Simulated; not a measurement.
**CH5ClSiSn: vertical energies of changing the electron count in Python**

What does it cost to change the electron count of CH5ClSiSn? Wanted for CH5ClSiSn: vertical energies of changing the electron count. SMILES: Cl[SiH]1[CH2][SnH2]1.

Program: an electronic-structure code through its Python package. Level of theory: CAM-B3LYP/def2-SVPD. These are calculated values, not measurements.

### Step 1. The system

Bond lengths: Cl1–Si2 2.057 Å, Si2–C3 1.793 Å, Si2–Sn4 2.595 Å, C3–Sn4 2.114 Å, Si2–H5 1.485 Å, C3–H6 1.125 Å, C3–H7 1.145 Å, Sn4–H8 1.741 Å, Sn4–H9 1.816 Å. Angles (14 of 18 angles, heavy atoms first): Cl1–Si2–C3 111.6°, Cl1–Si2–Sn4 112.2°, C3–Si2–Sn4 53.9°, Si2–C3–Sn4 82.8°, Si2–Sn4–C3 43.3°, Cl1–Si2–H5 125.1°, C3–Si2–H5 116.3°, Sn4–Si2–H5 116.8°, Si2–C3–H6 115.3°, Si2–C3–H7 116.1°, Sn4–C3–H6 114.5°, Sn4–C3–H7 111.5°, Si2–Sn4–H8 107.4°, Si2–Sn4–H9 104.7°.

No structure file is read: the coordinates are typed or built in the script.

### Step 2. The code

File ip_ch5clsisn.py:

```python
"""Vertical ionisation energy and electron affinity of CH5ClSiSn."""

import logging
import sys

import dft as az

logging.basicConfig(stream=sys.stdout, format="%(levelname)s %(message)s")
logger = logging.getLogger("run")
logger.setLevel(logging.INFO)


def energy(molecule, charge=0, unpaired=0):
    calc = molecule.calculation().basis(gaussian="def2-SVPD").functional("CAM-B3LYP")
    if charge:
        calc = calc.charge(charge)
    if unpaired:
        calc = calc.spin("collinear", total=unpaired)
    return calc.run(threads=1, pin="off").report["free_energy_ev"]


def main() -> None:
    geometry_ang = [
        ("Cl", (-2.3806, 1.0072, 0.9095)),
        ("Si", (-0.857, 0.7442, -0.4478)),
        ("C", (0.7416, 0.6653, 0.3598)),
        ("Sn", (0.5135, -1.4093, 0.0219)),
        ("H", (-0.8628, 1.2434, -1.846)),
        ("H", (0.7467, 0.9641, 1.4443)),
        ("H", (1.625, 1.0927, -0.2304)),
        ("H", (1.0021, -2.0598, -1.5169)),
        ("H", (-0.4401, -2.2939, 1.2885)),
    ]
    mol = az.Crystal.molecule()
    for symbol, xyz in geometry_ang:
        mol = mol.atom(symbol, xyz)

    # total-energy differences at one geometry
    parent = energy(mol, 0, 0)
    cation = energy(mol, 1, 1)
    logger.info(f"E(N)   = {parent:.5f} eV")
    logger.info(f"E(N-1) = {cation:.5f} eV  (1 unpaired)")
    logger.info(f"vertical ionisation energy {cation - parent:.3f} eV")
    anion = energy(mol, -1, 1)
    logger.info(f"E(N+1) = {anion:.5f} eV  (1 unpaired)")
    logger.info(f"vertical electron affinity {parent - anion:.3f} eV" + ("" if anion < parent else " (unbound in this basis)"))
    logger.info(f"fundamental gap IP - EA = {cation + anion - 2 * parent:.3f} eV")


if __name__ == "__main__":
    main()
```

### Step 3. What the engine is handed

The engine receives this input (first run):

```yaml
crystal:
  periodic: [false, false, false]
  atoms:
    - { symbol: Cl, position_ang: [-2.3806, 1.0072, 0.9095] }
    - { symbol: Si, position_ang: [-0.857, 0.7442, -0.4478] }
    - { symbol: C, position_ang: [0.7416, 0.6653, 0.3598] }
    - { symbol: Sn, position_ang: [0.5135, -1.4093, 0.0219] }
    - { symbol: H, position_ang: [-0.8628, 1.2434, -1.846] }
    - { symbol: H, position_ang: [0.7467, 0.9641, 1.4443] }
    - { symbol: H, position_ang: [1.625, 1.0927, -0.2304] }
    - { symbol: H, position_ang: [1.0021, -2.0598, -1.5169] }
    - { symbol: H, position_ang: [-0.4401, -2.2939, 1.2885] }
basis:
  gaussian:
    orbitals: def2-SVPD
hamiltonian:
  xc: cam_b3lyp
```

### Step 4. The run

Launch:

```
$ python ip_ch5clsisn.py
```

The program printed:

```text
INFO E(N)   = -27341.17378 eV
INFO E(N-1) = -27333.90445 eV  (1 unpaired)
INFO vertical ionisation energy 7.269 eV
INFO E(N+1) = -27341.20502 eV  (1 unpaired)
INFO vertical electron affinity 0.031 eV
INFO fundamental gap IP - EA = 7.238 eV
```

Wall time 52 s (1 thread of Arm Neoverse V1, shared host); peak memory 0.71 GiB.

### Step 5. What changed from run to run

The engine's inputs for the other runs:

Run 2, against run 1:

```diff
@@ -17,0 +18,4 @@
+magnetization:
+  spin_polarized: true
+  initial_magnetization: 1.0
+total_charge: 1.0
```

Run 3, against run 1:

```diff
@@ -17,0 +18,4 @@
+magnetization:
+  spin_polarized: true
+  initial_magnetization: 1.0
+total_charge: -1.0
```

### Step 6. The engine's runs

From the records of these 3 runs:

```tsv
run	system	unpaired or total moment	energy (eV)	<S²>	SCF cycles	CPU time (s)
1	CH5ClSiSn	not set	-27341.1738	0.00	18	8.1
2	CH5ClSiSn, charge +1	1	-27333.9045	0.75	22	18
3	CH5ClSiSn, charge -1	1	-27341.2050	0.76	35	26
```

Totals carry meaning only in balanced differences at one level of theory.

### Step 7. Summary of results

| quantity | value |
| --- | --- |
| vertical ionisation energy | 7.269 eV |
| vertical electron affinity | 0.031 eV |
| runs compared | 3 |

In words: The ionisation energy is a difference of two total energies at the neutral geometry. The anion lies below the neutral molecule at this geometry. At this unrelaxed geometry removing an electron costs 7.27 eV and adding one releases 0.03 eV. Reading the output:
- The geometry is a force-field or estimated start, not a minimum of this method, and the basis set is short of its limit. All parts are taken at fixed geometry, without zero-point energy. At an unrelaxed start these energies can be a whole eV from those at the minimum, and a small affinity can change sign.
- def2 sets replace the cores of elements past krypton by effective core potentials.
